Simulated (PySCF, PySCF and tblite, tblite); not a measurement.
# C8H7Cl: a path driven as a shift of bonds, and NMR exchange, part 2 of 2

PySCF and tblite. Atoms count from 0. The steps go on from the part before.

## 12. Shieldings, end: PBE/pcSseg-1

What the job is given:

```
{"job": {"kind": "nmr", "xc": "PBE", "basis": "pcSseg-1", "pop": false}, "charge": 0, "multiplicity": 1}
C     -0.254503     3.305399     0.201238
C      0.414395     2.365437    -0.114466
C      1.200869     1.200627    -0.478502
C      0.439638    -0.052393    -0.181035
C     -0.074591    -0.374015     1.149221
C     -0.710061    -1.547754     1.110312
C     -0.640167    -2.097017    -0.280206
Cl    -2.277979    -2.357875    -0.963997
C      0.107696    -1.038372    -1.025030
H     -0.831557     4.140259     0.465739
H      1.450769     1.246391    -1.541545
H      2.131260     1.211657     0.100384
H      0.052898     0.268308     2.001527
H     -0.145297    -3.071009    -0.321280
H     -1.211301    -2.060359     1.909017
H      0.316507    -1.109021    -2.075631
```

What it wrote:

```text
coarse grid: 14656 points
cycle   1  E = -768.3350442109  dE =  1.188e+00  |g| = 5.975e-01  |ddm| = 4.066e+00
cycle   2  E = -768.2804740696  dE =  5.457e-02  |g| = 7.470e-01  |ddm| = 1.559e+00
cycle   3  E = -768.4277934646  dE = -1.473e-01  |g| = 1.325e-01  |ddm| = 1.010e+00
cycle   4  E = -768.4311473419  dE = -3.354e-03  |g| = 7.526e-02  |ddm| = 1.896e-01
cycle   5  E = -768.4324150783  dE = -1.268e-03  |g| = 2.571e-02  |ddm| = 6.934e-02
cycle   6  E = -768.4325465313  dE = -1.315e-04  |g| = 1.107e-02  |ddm| = 2.953e-02
cycle   7  E = -768.4325736687  dE = -2.714e-05  |g| = 4.522e-03  |ddm| = 1.212e-02
cycle   8  E = -768.4325786366  dE = -4.968e-06  |g| = 1.168e-03  |ddm| = 4.953e-03
final grid: 139016 points
cycle   9  E = -768.5074959913  dE = -5.172e-05  |g| = 1.188e-02  |ddm| = 6.468e-02
cycle  10  E = -768.5074381635  dE =  5.783e-05  |g| = 1.855e-02  |ddm| = 3.408e-02
cycle  11  E = -768.5075211618  dE = -8.300e-05  |g| = 7.007e-03  |ddm| = 2.442e-02
cycle  12  E = -768.5075332076  dE = -1.205e-05  |g| = 1.582e-03  |ddm| = 6.255e-03
cycle  13  E = -768.5075337763  dE = -5.687e-07  |g| = 4.160e-04  |ddm| = 1.822e-03
cycle  14  E = -768.5075338154  dE = -3.909e-08  |g| = 1.401e-04  |ddm| = 4.182e-04
cycle  15  E = -768.5075338200  dE = -4.562e-09  |g| = 4.541e-05  |ddm| = 1.544e-04
cycle  16  E = -768.5075338205  dE = -5.264e-10  |g| = 1.011e-05  |ddm| = 5.241e-05
converged SCF energy = -768.5075338205

GIAO shielding tensors (ppm)
atom      isotropic    diamagn.    paramagn.     s11        s22        s33       span
  0 C      108.688     255.340    -146.652     34.350     39.947    251.767    217.417
  1 C       99.366     262.365    -162.999      2.312      4.809    290.977    288.665
  2 C      158.343     243.666     -85.323    144.120    159.933    170.978     26.858
  3 C       34.545     259.274    -224.729    -63.469     39.584    127.521    190.990
  4 C       42.895     248.053    -205.158    -57.356     50.262    135.778    193.134
  5 C       36.049     253.235    -217.186    -62.100     34.352    135.894    197.994
  6 C      114.751     251.155    -136.405     90.286    126.482    127.484     37.198
  7 Cl     811.593    1145.730    -334.137    618.940    702.049   1113.790    494.850
  8 C       43.672     248.880    -205.207    -45.117     48.108    128.027    173.144
  9 H       30.315      34.286      -3.971     25.110     25.444     40.391     15.281
 10 H       28.166      26.904       1.261     23.368     28.157     32.972      9.605
 11 H       28.218      25.528       2.690     23.974     27.058     33.622      9.648
 12 H       24.904      31.715      -6.811     22.841     23.918     27.954      5.113
 13 H       26.605      28.780      -2.175     21.751     25.085     32.979     11.227
 14 H       25.147      31.510      -6.363     22.842     25.460     27.139      4.297
 15 H       25.583      32.763      -7.180     22.870     25.661     28.219      5.349
```

Run time: 67 s. Hardware: 1 thread of Arm Neoverse N1, shared host; peak memory 0.74 GiB.

In short: HOMO -5.69 eV, LUMO -2.40 eV; dipole 2.04 D.

## 13. Kinetics and line shapes

What the job is given:

```
{"job": {"smiles": "C#CCC1=CCC(Cl)=C1", "charge": 0, "mult": 1, "motion": "shift", "what": "ring whizzing, 1,2-shift on cyclopentadiene", "atoms": [13, 5, 6], "drives": [{"terms": [["d", [13, 5], 1], ["d", [13, 6], -1]], "neg": true, "n": 14}], "study": "path", "level": {"kind": "nmr", "xc": "PBE", "basis": "pcSseg-1"}, "fields": [100, 200, 250], "first": 0, "seed": 361, "refine": {"xc": "PBE0", "basis": "def2-SVP"}, "kind": "path"}, "charge": 0, "multiplicity": 1}
C     -0.361816     3.285858    -0.458216
C      0.386619     2.361973    -0.327958
C      1.266614     1.217801    -0.173469
C      0.467947    -0.032897     0.028971
C      0.487607    -0.862517     1.084191
C     -0.472921    -1.985595     0.867289
C     -1.035357    -1.650606    -0.476977
Cl    -2.216585    -2.632342    -1.231349
C     -0.487600    -0.522338    -0.950019
H     -1.005940     4.105930    -0.569763
H      1.878711     1.123133    -1.077087
H      1.928612     1.381053     0.681035
H      1.087943    -0.771684     1.970462
H      0.019930    -2.959696     0.871000
H     -1.250570    -2.014806     1.632895
H     -0.700792    -0.034322    -1.882417
```

What it wrote:

```text
stationary points (kcal/mol above the start)
  n  kind          group   xTB      DFT    lowest mode
  0  minimum      C1       0.00     0.00      32.4
  1  saddle       C1      34.31    30.31   -1246.1
  2  minimum      C1       7.79     4.83      27.8

GFN2-xTB energies: T/K, barrier G, reaction G (kcal/mol), k forward, k back (1/s)
 150.00    31.38     7.72   5.95e-34   1.06e-22
 200.00    31.34     7.71   2.38e-22   6.29e-14
 250.00    31.31     7.70   2.24e-15   1.21e-08
 298.15    31.28     7.70   7.28e-11   3.22e-05
 350.00    31.27     7.71   2.18e-07     0.0142
 400.00    31.26     7.72   6.93e-05       1.14
 500.00    31.26     7.74      0.225        545

PBE/pcSseg-1 + D3(BJ) energies: T/K, barrier G, reaction G (kcal/mol), k forward, k back (1/s)
 150.00    27.38     4.77   4.06e-28   3.59e-21
 200.00    27.33     4.75   5.65e-18   8.84e-13
 250.00    27.30     4.75   7.08e-12      1e-07
 298.15    27.28     4.75   6.26e-08    0.00019
 350.00    27.27     4.76   6.89e-05     0.0642
 400.00    27.26     4.76     0.0107       4.28
 500.00    27.26     4.79       12.7   1.57e+03
```

Barriers by level (kcal/mol; entropies in cal/(mol K)). Zero-point and thermal terms come from xTB in every row. ΔG‡ leaves symmetry out; the rate counts one path; effective ΔG‡, where given, is the barrier that would give that rate by Eyring's equation alone:

```
                level    ΔE‡  with zero-point    ΔH‡  ΔS‡  ΔG‡ (298 K)  ΔE of reaction  k at 298 K (1/s)  effective ΔG‡
             GFN2-xTB  34.31            31.55  31.39  0.3        31.28            7.79           7.3e-11          31.28
PBE/pcSseg-1 + D3(BJ)  30.31            27.54  27.38  0.3        27.28            4.83           6.3e-08          27.28
```

Sites that the driver pairs across this motion, and where their lines would merge (no couplings; faster rotations or exchange between molecules can average them sooner):

```
nucleus        sites: shielding (ppm)  proton frequency (MHz)  spread (Hz)  coalescence (K)  lines at 298 K
    ¹³C     C5: 131.0; C5 (end): 36.0                     250         5972        not given               –
    ¹³C     C6: 33.4; C6 (end): 114.8                     250         5118        not given               –
     ¹H  H14: 28.44; H14 (end): 25.15                     250          824        not given               –
    ¹³C      C4: 53.0; C4 (end): 42.9                     250          634        not given               –
     ¹H  H13: 28.50; H13 (end): 26.61                     250          474        not given               –
     ¹H  H12: 25.65; H12 (end): 24.90                     250          187        not given               –
    ¹³C      C8: 46.4; C8 (end): 43.7                     250          174        not given               –
     ¹H  H15: 25.00; H15 (end): 25.58                     250          145        not given               –
```

A dash: the driver gave no coalescence for this row (it judged the minor form too scarce).

Rows that set an atom against itself at the end compare its shielding in the two forms.

## 14. Shieldings, start: PBE/pcSseg-1 in chloroform

What the job is given:

```
{"job": {"kind": "nmr", "xc": "PBE", "basis": "pcSseg-1", "solvent": "chloroform", "pop": false}, "charge": 0, "multiplicity": 1}
C     -0.361816     3.285858    -0.458216
C      0.386619     2.361973    -0.327958
C      1.266614     1.217801    -0.173469
C      0.467947    -0.032897     0.028971
C      0.487607    -0.862517     1.084191
C     -0.472921    -1.985595     0.867289
C     -1.035357    -1.650606    -0.476977
Cl    -2.216585    -2.632342    -1.231349
C     -0.487600    -0.522338    -0.950019
H     -1.005940     4.105930    -0.569763
H      1.878711     1.123133    -1.077087
H      1.928612     1.381053     0.681035
H      1.087943    -0.771684     1.970462
H      0.019930    -2.959696     0.871000
H     -1.250570    -2.014806     1.632895
H     -0.700792    -0.034322    -1.882417
```

What it wrote:

```text
coarse grid: 14656 points
cycle   1  E = -768.3414569033  dE =  1.238e+00  |g| = 6.215e-01  |ddm| = 4.199e+00
cycle   2  E = -768.2288114479  dE =  1.126e-01  |g| = 8.826e-01  |ddm| = 1.569e+00
cycle   3  E = -768.4270482413  dE = -1.982e-01  |g| = 2.607e-01  |ddm| = 1.160e+00
cycle   4  E = -768.4453384862  dE = -1.829e-02  |g| = 5.398e-02  |ddm| = 2.989e-01
cycle   5  E = -768.4459396137  dE = -6.011e-04  |g| = 2.518e-02  |ddm| = 8.669e-02
cycle   6  E = -768.4460833510  dE = -1.437e-04  |g| = 4.986e-03  |ddm| = 2.989e-02
cycle   7  E = -768.4460877389  dE = -4.388e-06  |g| = 2.745e-03  |ddm| = 7.213e-03
final grid: 139016 points
cycle   8  E = -768.5209202551  dE = -4.242e-05  |g| = 1.354e-02  |ddm| = 6.330e-02
cycle   9  E = -768.5208188692  dE =  1.014e-04  |g| = 2.369e-02  |ddm| = 3.628e-02
cycle  10  E = -768.5209612555  dE = -1.424e-04  |g| = 5.639e-03  |ddm| = 2.451e-02
cycle  11  E = -768.5209689121  dE = -7.657e-06  |g| = 1.342e-03  |ddm| = 5.046e-03
cycle  12  E = -768.5209692719  dE = -3.598e-07  |g| = 5.310e-04  |ddm| = 1.455e-03
cycle  13  E = -768.5209693392  dE = -6.728e-08  |g| = 1.604e-04  |ddm| = 5.506e-04
cycle  14  E = -768.5209693458  dE = -6.611e-09  |g| = 2.380e-05  |ddm| = 1.795e-04
cycle  15  E = -768.5209693459  dE = -1.210e-10  |g| = 1.026e-05  |ddm| = 3.159e-05
converged SCF energy = -768.5209693459

GIAO shielding tensors (ppm)
atom      isotropic    diamagn.    paramagn.     s11        s22        s33       span
  0 C      110.142     254.964    -144.822     37.090     41.862    251.475    214.384
  1 C       95.888     262.810    -166.922     -4.470      0.459    291.675    296.145
  2 C      158.281     244.379     -86.098    144.207    158.925    171.710     27.503
  3 C       34.273     259.931    -225.658    -59.876     34.697    127.997    187.873
  4 C       50.535     250.745    -200.210    -35.743     50.953    136.396    172.139
  5 C      130.415     251.896    -121.481    119.072    120.824    151.348     32.276
  6 C       34.166     258.933    -224.766    -53.500     60.182     95.817    149.317
  7 Cl     725.040    1145.883    -420.842    478.517    752.913    943.691    465.174
  8 C       46.371     247.266    -200.895    -44.723     55.526    128.310    173.034
  9 H       30.098      34.429      -4.331     24.773     25.196     40.325     15.552
 10 H       28.038      25.662       2.376     24.072     26.797     33.246      9.174
 11 H       28.113      26.993       1.120     23.317     27.983     33.039      9.723
 12 H       25.404      32.746      -7.342     23.872     25.412     26.929      3.057
 13 H       28.291      27.915       0.376     23.893     27.530     33.450      9.557
 14 H       28.249      28.650      -0.401     24.063     27.479     33.204      9.141
 15 H       24.890      32.139      -7.249     22.300     23.062     29.308      7.008
```

Run time: 40 s. Hardware: 1 thread of Arm Neoverse N1, shared host; peak memory 0.82 GiB.

Key values: HOMO -5.32 eV, LUMO -1.67 eV; dipole 1.89 D.

## 15. Single-point energy, saddle of leg 1: PBE/pcSseg-1 in chloroform

What the job is given:

```
{"job": {"kind": "sp", "xc": "PBE", "basis": "pcSseg-1", "solvent": "chloroform", "pop": false}, "charge": 0, "multiplicity": 1}
C     -0.290287     3.300095    -0.637760
C      0.411162     2.363408    -0.390007
C      1.242814     1.212739    -0.089280
C      0.407008    -0.021510     0.087144
C      0.389747    -0.827782     1.225727
C     -0.477368    -1.897333     1.021936
C     -1.026450    -1.714983    -0.358446
Cl    -2.402351    -2.554676    -0.997798
C     -0.463787    -0.533770    -0.865526
H     -0.899148     4.126456    -0.852896
H      1.953110     1.070973    -0.911406
H      1.808906     1.408108     0.825395
H      0.970584    -0.666553     2.114652
H     -0.109978    -2.552071    -0.087750
H     -0.841612    -2.602529     1.744748
H     -0.672350    -0.110573    -1.828733
```

What it wrote:

```text
coarse grid: 14656 points
cycle   1  E = -768.2839891623  dE =  1.347e+00  |g| = 6.493e-01  |ddm| = 4.195e+00
cycle   2  E = -768.1332513600  dE =  1.507e-01  |g| = 9.698e-01  |ddm| = 1.886e+00
cycle   3  E = -768.3840369196  dE = -2.508e-01  |g| = 2.430e-01  |ddm| = 1.428e+00
cycle   4  E = -768.3994522463  dE = -1.542e-02  |g| = 5.332e-02  |ddm| = 3.062e-01
cycle   5  E = -768.3998282219  dE = -3.760e-04  |g| = 3.775e-02  |ddm| = 8.785e-02
cycle   6  E = -768.4001298104  dE = -3.016e-04  |g| = 1.484e-02  |ddm| = 3.593e-02
cycle   7  E = -768.4001813166  dE = -5.151e-05  |g| = 3.740e-03  |ddm| = 1.431e-02
cycle   8  E = -768.4001845505  dE = -3.234e-06  |g| = 9.419e-04  |ddm| = 4.033e-03
final grid: 139016 points
cycle   9  E = -768.4736285014  dE = -6.252e-05  |g| = 1.196e-02  |ddm| = 6.492e-02
cycle  10  E = -768.4735869439  dE =  4.156e-05  |g| = 1.703e-02  |ddm| = 3.508e-02
cycle  11  E = -768.4736650460  dE = -7.810e-05  |g| = 3.072e-03  |ddm| = 2.265e-02
cycle  12  E = -768.4736669148  dE = -1.869e-06  |g| = 1.392e-03  |ddm| = 3.743e-03
cycle  13  E = -768.4736673692  dE = -4.545e-07  |g| = 3.587e-04  |ddm| = 1.202e-03
cycle  14  E = -768.4736673999  dE = -3.067e-08  |g| = 8.021e-05  |ddm| = 3.241e-04
cycle  15  E = -768.4736674013  dE = -1.382e-09  |g| = 2.710e-05  |ddm| = 9.706e-05
cycle  16  E = -768.4736674014  dE = -1.698e-10  |g| = 1.044e-05  |ddm| = 3.873e-05
converged SCF energy = -768.4736674014
```

Run time: 23 s. Hardware: 1 thread of Arm Neoverse N1, shared host; peak memory 0.74 GiB.

In short: HOMO -5.63 eV, LUMO -1.06 eV; dipole 2.10 D.

## 16. Shieldings, end: PBE/pcSseg-1 in chloroform

What the job is given:

```
{"job": {"kind": "nmr", "xc": "PBE", "basis": "pcSseg-1", "solvent": "chloroform", "pop": false}, "charge": 0, "multiplicity": 1}
C     -0.254503     3.305399     0.201238
C      0.414395     2.365437    -0.114466
C      1.200869     1.200627    -0.478502
C      0.439638    -0.052393    -0.181035
C     -0.074591    -0.374015     1.149221
C     -0.710061    -1.547754     1.110312
C     -0.640167    -2.097017    -0.280206
Cl    -2.277979    -2.357875    -0.963997
C      0.107696    -1.038372    -1.025030
H     -0.831557     4.140259     0.465739
H      1.450769     1.246391    -1.541545
H      2.131260     1.211657     0.100384
H      0.052898     0.268308     2.001527
H     -0.145297    -3.071009    -0.321280
H     -1.211301    -2.060359     1.909017
H      0.316507    -1.109021    -2.075631
```

What it wrote:

```text
coarse grid: 14656 points
cycle   1  E = -768.3452075882  dE =  1.179e+00  |g| = 5.872e-01  |ddm| = 4.064e+00
cycle   2  E = -768.3031721870  dE =  4.204e-02  |g| = 7.067e-01  |ddm| = 1.378e+00
cycle   3  E = -768.4355412659  dE = -1.324e-01  |g| = 1.149e-01  |ddm| = 8.805e-01
cycle   4  E = -768.4378870159  dE = -2.346e-03  |g| = 6.677e-02  |ddm| = 1.503e-01
cycle   5  E = -768.4388693851  dE = -9.824e-04  |g| = 2.353e-02  |ddm| = 6.048e-02
cycle   6  E = -768.4389901079  dE = -1.207e-04  |g| = 7.794e-03  |ddm| = 2.455e-02
cycle   7  E = -768.4390028923  dE = -1.278e-05  |g| = 3.525e-03  |ddm| = 8.690e-03
cycle   8  E = -768.4390059728  dE = -3.081e-06  |g| = 7.780e-04  |ddm| = 3.496e-03
final grid: 139016 points
cycle   9  E = -768.5138580666  dE = -5.321e-05  |g| = 1.175e-02  |ddm| = 6.499e-02
cycle  10  E = -768.5138157581  dE =  4.231e-05  |g| = 1.689e-02  |ddm| = 3.115e-02
cycle  11  E = -768.5138892524  dE = -7.349e-05  |g| = 4.911e-03  |ddm| = 2.089e-02
cycle  12  E = -768.5138947684  dE = -5.516e-06  |g| = 1.481e-03  |ddm| = 4.532e-03
cycle  13  E = -768.5138952798  dE = -5.114e-07  |g| = 3.334e-04  |ddm| = 1.420e-03
cycle  14  E = -768.5138953063  dE = -2.649e-08  |g| = 7.546e-05  |ddm| = 3.143e-04
cycle  15  E = -768.5138953074  dE = -1.085e-09  |g| = 3.639e-05  |ddm| = 8.836e-05
cycle  16  E = -768.5138953077  dE = -3.276e-10  |g| = 1.036e-05  |ddm| = 3.755e-05
converged SCF energy = -768.5138953077

GIAO shielding tensors (ppm)
atom      isotropic    diamagn.    paramagn.     s11        s22        s33       span
  0 C      109.113     254.738    -145.624     34.333     39.938    253.069    218.736
  1 C       97.575     262.549    -164.974     -0.101      1.821    291.006    291.107
  2 C      159.177     244.108     -84.932    144.448    161.177    171.905     27.457
  3 C       33.715     259.126    -225.411    -64.732     38.512    127.364    192.095
  4 C       42.199     247.895    -205.696    -58.536     48.955    136.177    194.712
  5 C       35.840     253.188    -217.348    -62.292     33.319    136.493    198.785
  6 C      114.464     251.975    -137.511     89.155    126.778    127.458     38.303
  7 Cl     824.051    1146.003    -321.952    638.276    716.380   1117.496    479.220
  8 C       43.350     248.659    -205.309    -45.265     46.462    128.852    174.117
  9 H       30.071      34.197      -4.126     24.761     25.077     40.375     15.614
 10 H       28.001      26.650       1.352     23.130     27.936     32.938      9.808
 11 H       28.056      25.230       2.826     23.786     26.799     33.583      9.797
 12 H       24.756      31.594      -6.837     22.656     23.804     27.809      5.153
 13 H       26.386      28.561      -2.175     21.535     24.820     32.804     11.269
 14 H       25.009      31.413      -6.404     22.665     25.340     27.022      4.358
 15 H       25.423      32.628      -7.204     22.675     25.522     28.074      5.399
```

Wall time 40 s (1 thread of Arm Neoverse N1, shared host); peak memory 0.79 GiB.

This run: HOMO -5.64 eV, LUMO -2.35 eV; dipole 2.54 D.

## 17. Second level: PBE/pcSseg-1 + D3(BJ), IEF-PCM chloroform

What the job is given:

```
{"job": {"smiles": "C#CCC1=CCC(Cl)=C1", "charge": 0, "mult": 1, "motion": "shift", "what": "ring whizzing, 1,2-shift on cyclopentadiene", "atoms": [13, 5, 6], "drives": [{"terms": [["d", [13, 5], 1], ["d", [13, 6], -1]], "neg": true, "n": 14}], "study": "path", "level": {"kind": "nmr", "xc": "PBE", "basis": "pcSseg-1", "wide": true, "solvent": "chloroform"}, "fields": [100, 200, 250], "first": 0, "seed": 361, "refine": {"xc": "PBE0", "basis": "def2-SVP"}, "kind": "pathvar"}, "charge": 0, "multiplicity": 1}
C     -0.361816     3.285858    -0.458216
C      0.386619     2.361973    -0.327958
C      1.266614     1.217801    -0.173469
C      0.467947    -0.032897     0.028971
C      0.487607    -0.862517     1.084191
C     -0.472921    -1.985595     0.867289
C     -1.035357    -1.650606    -0.476977
Cl    -2.216585    -2.632342    -1.231349
C     -0.487600    -0.522338    -0.950019
H     -1.005940     4.105930    -0.569763
H      1.878711     1.123133    -1.077087
H      1.928612     1.381053     0.681035
H      1.087943    -0.771684     1.970462
H      0.019930    -2.959696     0.871000
H     -1.250570    -2.014806     1.632895
H     -0.700792    -0.034322    -1.882417
```

What it wrote:

```text
stationary points (kcal/mol above the start)
  n  kind          group   xTB      DFT    lowest mode
  0  minimum      C1       0.00     0.00      32.4
  1  saddle       C1      34.31    29.91   -1246.1
  2  minimum      C1       7.79     4.30      27.8

GFN2-xTB energies: T/K, barrier G, reaction G (kcal/mol), k forward, k back (1/s)
 150.00    31.38     7.72   5.95e-34   1.06e-22
 200.00    31.34     7.71   2.38e-22   6.29e-14
 250.00    31.31     7.70   2.24e-15   1.21e-08
 298.15    31.28     7.70   7.28e-11   3.22e-05
 350.00    31.27     7.71   2.18e-07     0.0142
 400.00    31.26     7.72   6.93e-05       1.14
 500.00    31.26     7.74      0.225        545

PBE/pcSseg-1 + D3(BJ) energies: T/K, barrier G, reaction G (kcal/mol), k forward, k back (1/s)
 150.00    27.38     4.77   4.06e-28   3.59e-21
 200.00    27.33     4.75   5.65e-18   8.84e-13
 250.00    27.30     4.75   7.08e-12      1e-07
 298.15    27.28     4.75   6.26e-08    0.00019
 350.00    27.27     4.76   6.89e-05     0.0642
 400.00    27.26     4.76     0.0107       4.28
 500.00    27.26     4.79       12.7   1.57e+03

PBE/pcSseg-1 + D3(BJ), IEF-PCM chloroform energies: T/K, barrier G, reaction G (kcal/mol), k forward, k back (1/s)
 150.00    26.98     4.24   1.53e-27    2.3e-21
 200.00    26.94     4.22   1.53e-17   6.32e-13
 250.00    26.91     4.22   1.57e-11   7.67e-08
 298.15    26.88     4.22   1.22e-07   0.000152
 350.00    26.87     4.23   0.000122      0.053
 400.00    26.86     4.23     0.0176       3.62
 500.00    26.86     4.26       18.9   1.37e+03
```

Barriers by level (kcal/mol; entropies in cal/(mol K)). Zero-point and thermal terms come from xTB in every row. ΔG‡ leaves symmetry out; the rate counts one path; effective ΔG‡, where given, is the barrier that would give that rate by Eyring's equation alone:

```
                                    level    ΔE‡  with zero-point    ΔH‡  ΔS‡  ΔG‡ (298 K)  ΔE of reaction  k at 298 K (1/s)  effective ΔG‡
                                 GFN2-xTB  34.31            31.55  31.39  0.3        31.28            7.79           7.3e-11          31.28
                    PBE/pcSseg-1 + D3(BJ)  30.31            27.54  27.38  0.3        27.28            4.83           6.3e-08          27.28
PBE/pcSseg-1 + D3(BJ), IEF-PCM chloroform  29.91            27.15  26.99  0.3        26.88            4.30           1.2e-07          26.88
```

## 18. Summary of results

This closing draws on all 2 parts.

| quantity | value |
| --- | --- |
| barrier (PBE/pcSseg-1 + D3(BJ)) | ΔE‡ 30.3, ΔG‡(298 K) 27.3 kcal/mol |
| barrier (GFN2-xTB) | ΔE‡ 34.3 kcal/mol |
| rate at 298 K | 6.3e-08 s⁻¹ |
| end of the path | 4.8 kcal/mol from the start |
| stages that failed or stayed incomplete | 2 |

DFT puts the top 30.3 kcal/mol above the start (xTB: 34.3); the rate from the DFT barrier is 6.3e-08 s⁻¹ at 298 K. An error of 1.4 kcal/mol changes that rate tenfold. It was not proven that each saddle links the two ends. The moving atom is hydrogen and the barrier is narrow, so tunnelling, which is left out, should speed the exchange. The DFT refinement failed, so xTB geometries stand. PBE/pcSseg-1 + D3(BJ), IEF-PCM chloroform moves the barrier from 30.3 to 29.9 kcal/mol.
